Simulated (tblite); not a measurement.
**GFN1-xTB run of C3H3Cl (SMILES ClC1=CC1)**

Aim: the electronic atomisation energy of C3H3Cl at GFN1-xTB, from 4 runs. 

Program for the calculation: tblite 0.8.0.

14 further runs of the same task are left out: 14 set aside as unsound or not needed.

## Step 1: Starting point

C3H3Cl: 7 atoms, total charge 0, spin state singlet. SMILES: `ClC1=CC1`. The shape was relaxed beforehand at GFN1-xTB.

Bond lengths: Cl1–C2 1.676 Å, C2–C3 1.300 Å, C2–C4 1.491 Å, C3–C4 1.513 Å, C3–H5 1.068 Å, C4–H6 1.089 Å, C4–H7 1.089 Å. Some angles: Cl1–C2–C3 151.0°, Cl1–C2–C4 143.8°, C3–C2–C4 65.2°, C2–C3–C4 63.5°, C2–C4–C3 51.3°, C2–C3–H5 152.0°, C4–C3–H5 144.6°, C2–C4–H6 119.6°, C2–C4–H7 119.6°, C3–C4–H6 119.5°.

## Step 2: The harmonic vibrations at GFN1-xTB

input.xyz

```xyz
7

Cl    -1.622500    -1.809606    -0.315102
C     -0.423108    -0.672916    -0.034339
C      0.747951    -0.345864     0.425722
C     -0.061522     0.762891    -0.209568
H      1.671688    -0.583006     0.906323
H     -0.527926     1.516636     0.422773
H      0.215426     1.131864    -1.195810
```

script.py

```python
import json
import numpy as np
from tblite.interface import Calculator
from tblite.interface import symbols_to_numbers
from ase.data import atomic_masses

symbols = list(map(str, np.loadtxt("input.xyz", skiprows=2, usecols=0, dtype=str, ndmin=1)))
numbers = np.array(symbols_to_numbers(symbols))
positions = np.loadtxt("input.xyz", skiprows=2, usecols=(1, 2, 3), ndmin=2) / 0.5291772

tb = Calculator("GFN1-xTB", numbers, positions, charge=0, uhf=0)
tb.set("verbosity", 0)
tb.set("accuracy", 0.01)
sp = tb.singlepoint()
h = 0.005  # bohr
n = positions.size
H, D = np.zeros((n, n)), np.zeros((n, 3))
for a in range(n):
    g, d = [], []
    for sign in (1, -1):
        x = positions.ravel().copy()
        x[a] += sign * h
        tb.update(x.reshape(-1, 3))
        y = tb.singlepoint()
        g.append(y.get('gradient').ravel())
        d.append(y.get('dipole'))
    H[a], D[a] = (g[0] - g[1]) / (2 * h), (d[0] - d[1]) / (2 * h)
mass = np.repeat(atomic_masses[numbers], 3)
H = (H + H.T) / 2 / np.sqrt(np.outer(mass, mass))
# project out translations and rotations
com = positions - atomic_masses[numbers] @ positions / atomic_masses[numbers].sum()
T = [np.tile(v, len(numbers)) for v in np.eye(3)] + [np.cross(com, v).ravel() for v in np.eye(3)]
U, sv, _ = np.linalg.svd((np.array(T) * np.sqrt(mass)).T)
Q = U[:, (sv > 1e-3 * sv.max()).sum():]
w, V = np.linalg.eigh(Q.T @ H @ Q)
freq = np.sign(w) * np.sqrt(np.abs(w)) * 5140.487
inten = (((Q @ V).T / np.sqrt(mass)) @ D) ** 2
inten = inten.sum(axis=1) * 974.88
print(f"E = {sp.get('energy'):.8f} Eh, max gradient {np.abs(sp.get('gradient')).max():.2e} Eh/bohr")
print("mode   frequency/cm^-1   IR/(km/mol)")
for i, (v, s) in enumerate(zip(freq, inten), 1):
    print(f"{i:4d} {v:14.2f} {s:14.3f}")
zpe = freq[freq > 0].sum() / 2 / 219474.63
print(f"imaginary modes: {(freq < -10).sum()}, zero-point energy {zpe:.6f} Eh = {zpe * 2625.4996:.4f} kJ/mol")
out = {k: np.asarray(sp.get(k)).tolist() for k in ("energy", "gradient", "charges", "dipole", "orbital-energies", "orbital-occupations")}
out.update(symbols=symbols, positions=(positions * 0.529177210903).tolist(), frequencies=freq.tolist(), intensities=inten.tolist(), zpe=zpe)
json.dump(out, open("results.json", "w"))
```

Started as:

```console
$ python script.py
```

Log:

```text
E = -12.11011202 Eh, max gradient 2.32e-05 Eh/bohr
mode   frequency/cm^-1   IR/(km/mol)
   1         307.15          0.000
   2         311.52          3.101
   3         579.97          4.988
   4         608.24         34.015
   5         892.86          1.389
   6         972.39         13.930
   7         986.22          0.019
   8        1032.73         81.160
   9        1048.81          4.114
  10        1207.67          6.278
  11        1463.73          2.100
  12        1834.87        103.818
  13        3039.02         32.026
  14        3059.23         20.987
  15        3240.85          3.198
imaginary modes: 0, zero-point energy 0.046897 Eh = 123.1272 kJ/mol
```

It took 0.57 s on 1 thread of Intel Xeon at 2.70GHz, shared host.

## Step 3: The C atom: a single-point energy at GFN1-xTB

start.xyz

```xyz
1

C      0.000000     0.000000     0.000000
```

calc.py

```python
import json
import numpy as np
from tblite.interface import Calculator
from tblite.interface import symbols_to_numbers

symbols = list(map(str, np.loadtxt("start.xyz", skiprows=2, usecols=0, dtype=str, ndmin=1)))
numbers = np.array(symbols_to_numbers(symbols))
positions = np.loadtxt("start.xyz", skiprows=2, usecols=(1, 2, 3), ndmin=2) / 0.529177210903

calculator = Calculator("GFN1-xTB", numbers, positions, charge=0, uhf=2)
calculator.set("accuracy", 0.1)
calculator.add("spin-polarization", 1.0)
wfn = calculator.singlepoint()

print(f"Energy: {wfn.get('energy') * 2625.4996:.8f} kJ/mol")
eps = np.atleast_2d(wfn.get("orbital-energies")) * 27.211386
occ = np.atleast_2d(wfn.get("orbital-occupations"))
filled = occ.sum(axis=0) if eps.shape[0] == 1 else occ[0]
homo = np.nonzero(filled > 0.5)[0].max()
print("  MO   occupation   energy/eV")
for i in range(max(0, homo - 4), min(eps.shape[1], homo + 5)):
    print(f"{i + 1:4d} {filled[i]:10.4f} {eps[0, i]:12.4f}")
mu = wfn.get("dipole") * 2.541746
print(f"dipole: {np.linalg.norm(mu):.4f} D, components " + " ".join(f"{c:.4f}" for c in mu))
q = wfn.get("charges")
print("Charges:", " ".join(f"{s}{i + 1}={c:+.4f}" for i, (s, c) in enumerate(zip(symbols, q))))
out = {k: np.asarray(wfn.get(k)).tolist() for k in ("energy", "gradient", "charges", "dipole", "orbital-energies", "orbital-occupations")}
out.update(symbols=symbols, positions=(positions * 0.529177210903).tolist())
json.dump(out, open("results.json", "w"))
```

Run the same way, it converges to -1.78467 Eh (log not shown).

## Step 4: The Cl atom: a single-point energy at GFN1-xTB

job.py

```python
import json
import numpy as np
from tblite.interface import Calculator

symbols = ["Cl"]
numbers = np.array([17])
positions = np.array([  # bohr
    [0.000000, 0.000000, 0.000000],
])

calc = Calculator("GFN1-xTB", numbers, positions, charge=0, uhf=1)
calc.set("verbosity", 0)
calc.set("accuracy", 0.1)
calc.add("spin-polarization", 1.0)
wfn = calc.singlepoint()

print(f"Energy: {wfn.get('energy') * 627.5095:.8f} kcal/mol")
eps = np.atleast_2d(wfn.get("orbital-energies")) * 27.211386
occ = np.atleast_2d(wfn.get("orbital-occupations"))
filled = occ.sum(axis=0) if eps.shape[0] == 1 else occ[0]
homo = np.nonzero(filled > 0.5)[0].max()
print("  MO   occupation   energy/eV")
for i in range(max(0, homo - 4), min(eps.shape[1], homo + 5)):
    print(f"{i + 1:4d} {filled[i]:10.4f} {eps[0, i]:12.4f}")
mu = wfn.get("dipole") * 2.541746
print(f"Dipole moment: {np.linalg.norm(mu):.4f} D, components " + " ".join(f"{c:.4f}" for c in mu))
q = wfn.get("charges")
print("Charges:", " ".join(f"{s}{i + 1}={c:+.4f}" for i, (s, c) in enumerate(zip(symbols, q))))
out = {k: np.asarray(wfn.get(k)).tolist() for k in ("energy", "gradient", "charges", "dipole", "orbital-energies", "orbital-occupations")}
out.update(symbols=symbols, positions=(positions * 0.529177210903).tolist())
json.dump(out, open("results.json", "w"))
```

Run the same way, it converges to -4.17438 Eh (log not shown).

## Step 5: The H atom: the energy at GFN1-xTB

calc.py

```python
import json
import numpy as np
from ase import Atoms
from tblite.ase import TBLite
from ase.units import kcal, mol as mol_
from ase.units import Debye

mol = Atoms(
    symbols=["H"],
    positions=[
        [0.000000, 0.000000, 0.000000],
    ],
)
start = mol.get_positions()

mol.calc = TBLite(
    method="GFN1-xTB",
    charge=0,
    multiplicity=2,
    accuracy=0.1,
    spin_polarization=1.0,
    verbosity=0,
)
print(f"Energy: {mol.get_potential_energy() / (kcal / mol_):.6f} kcal/mol")
print(f"Dipole: {np.linalg.norm(mol.get_dipole_moment()) / Debye:.4f} D")
for a, q in zip(mol, mol.get_charges()):
    print(f"{a.symbol}{a.index + 1} {q:+.4f}")
json.dump(dict(energy=mol.get_potential_energy(), forces=mol.get_forces().tolist(), dipole=mol.get_dipole_moment().tolist(), charges=mol.get_charges().tolist(),
               symbols=mol.get_chemical_symbols(), start=start.tolist(), final=mol.positions.tolist()), open("results.json", "w"))
```

Run the same way, it converges to -0.43724 Eh (log not shown).

## Step 6: Summary of results

At GFN1-xTB:

| quantity | value |
| --- | --- |
| molecule: total energy | -12.11011 Eh |
| molecule: dipole moment | 0.69 D |
| molecule: HOMO energy | -11.36 eV |
| molecule: LUMO energy | -6.78 eV |
| molecule: HOMO–LUMO gap | 4.58 eV |
| molecule: largest force on an atom | 0.001 eV/Å |
| molecule: lowest harmonic wavenumber | 307 cm⁻¹ |
| molecule: highest harmonic wavenumber | 3241 cm⁻¹ |
| molecule: zero-point energy | 123.1 kJ/mol |
| C atom: total energy | -1.78467 Eh |
| C atom: dipole moment | 0.00 D |
| C atom: HOMO energy (as the program lists it) | -11.29 eV |
| C atom: largest force on an atom | 0.000 eV/Å |
| Cl atom: total energy | -4.17438 Eh |
| Cl atom: dipole moment | 0.00 D |
| Cl atom: HOMO energy (as the program lists it) | -13.32 eV |
| Cl atom: LUMO energy (as the program lists it) | -1.53 eV |
| Cl atom: largest force on an atom | 0.000 eV/Å |
| H atom: total energy | -0.43724 Eh |
| H atom: dipole moment | 0.00 D |
| H atom: largest force on an atom | 0.000 eV/Å |
| electronic atomisation energy | 34.558 eV |

What this shows: Taking the molecule apart into free atoms costs 34.56 eV (797 kcal/mol), before zero-point energy and without spin-orbit coupling. Tight-binding and semi-empirical models aren't fitted to free atoms, so this value can be far from the true one. All 15 modes (molecule) are real, so the shape is a minimum at this level. Mulliken charges (molecule) run from -0.08 on C3 to +0.11 on C2.
